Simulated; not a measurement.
# Lu2Ge3: from a guess to a relaxed structure, part 4 of 4

Aim: relax a trial structure of Lu2Ge3 and see where it ends.

DFT PBE, scalar-relativistic, plane waves, PAW. The steps go on from the part before.

## (5) Variant: dr2_threshold 1.0e-09, chi_scale 0.3

File input.yaml:

```yaml
crystal:
  lattice:
    - [5.1278300608, 0.0, 0.0]
    - [-2.5639150304, 4.440831099, 0.0]
    - [0.0, 0.0, 7.3262176195]
  atoms:
    - { symbol: Lu, position: [0.3333333333, 0.6666666667, 0.0] }
    - { symbol: Lu, position: [0.6666666667, 0.3333333333, 0.0] }
    - { symbol: Ge, position: [0.0, 0.0, 0.6699877577] }
    - { symbol: Ge, position: [0.0, 0.0, 0.3300122423] }
    - { symbol: Ge, position: [0.0, 0.0, 0.0] }
basis:
  ecutwfc: 420
kpoints:
  mp_grid: { grid: [12, 12, 6] }
hamiltonian:
  xc: pbe
scf:
  occupations: { method: gaussian, width: 0.1 }
  convergence: { dr2_threshold: 1.0e-09 }
  initial_density: { chi_scale: 0.3 }
output:
  forces: true
  eigenvalues: true
  stress: true
```

Started as:

```
$ dft run input.yaml --threads 1 --pin off --max-ram 2560MiB --backend cpu --events-out ev --progress --plain --runs-dir out
```

The log of the run (excerpt; [...] marks lines left out):

```text
Warning: output.stress: scf.convergence.dr2_threshold = 1e-9 eV is looser than the 5e-10 eV advised for a printed stress (1e-10 eV for each atom of the cell: 5). What an SCF threshold leaves in a stress goes as its square root, and in the free energy as the threshold itself, and one [...]
Warning: RAYON_NUM_THREADS=1 ignored (pool sized by the plan → 1); use --threads N
[...]
Pseudopotentials: kind: paw
Pseudopotential: Lu, paw, valence charge 25, recommended cutoff 420 eV (normal), Lu.paw
Pseudopotential: Ge, paw, valence charge 14, recommended cutoff 420 eV (normal), Ge.paw
[...]
Entropy (-TS):   -0.013540 eV (-2.708 meV/atom)
Fermi energy:    7.278185 eV
[...]
--- Forces (eV/Å), atoms counted from 1 ---
  atom   1  Lu     0.00000000     0.00000000     0.00000000
  atom   2  Lu    -0.00000000    -0.00000000     0.00000000
  atom   3  Ge     0.00000000     0.00000000    -0.00099057
  atom   4  Ge     0.00000000     0.00000000     0.00099057
  atom   5  Ge     0.00000000     0.00000000     0.00000000
[...]
--- Stress (GPa, compression-positive) ---
        0.001546      -0.000000       0.000000
        0.000000       0.001546       0.000000
        0.000000       0.000000       0.001952
  P = ⅓ Tr σ = 0.0017 GPa (0.017 kbar)
--- Band table (eV; the first three rows and the last of 76) ---
[...]
```

It took 4.4 min on 1 thread of Arm Neoverse N1, shared host; peak memory 0.71 GiB.

| run | ending | energy change | pressure (GPa) | gap (eV) | force (eV/Å) | cycles | time |
| --- | --- | --- | --- | --- | --- | --- | --- |
| step 4 | converged | 0 | 0.0 | 0.00 | 0.00 | - | 9.6 min |
| variant | converged | 0.0 meV/atom | 0.0 | 0.00 | 0.00 | 18 | 4.4 min |

Same state: the changed convergence setting and start leaves the energy within 0.5 meV/atom.

## (6) Summary of results

This closing draws on all 4 parts. Changes of volume or cell count from the first structure of part 1.

| quantity | value |
| --- | --- |
| symmetry at the end (tolerance 0.05 Å) | space group P6/mmm (No. 191) |
| conventional cell | a = 5.128 Å, b = 5.128 Å, c = 7.326 Å, α = 90.00°, β = 90.00°, γ = 120.00° |
| volume | 33.37 Å³/atom |
| energy over the elements | +0.65 eV/atom |
| gap on the mesh | none (metal) |

**Reading.** The space group P6/mmm (No. 191) is kept, and the volume per atom grows by 53.5 % from the first guess. With a positive formation energy it can't be a ground state. No finished test with a distortion of lower symmetry is shown, so the end may be a saddle point. Spin-orbit coupling is left out for Lu.
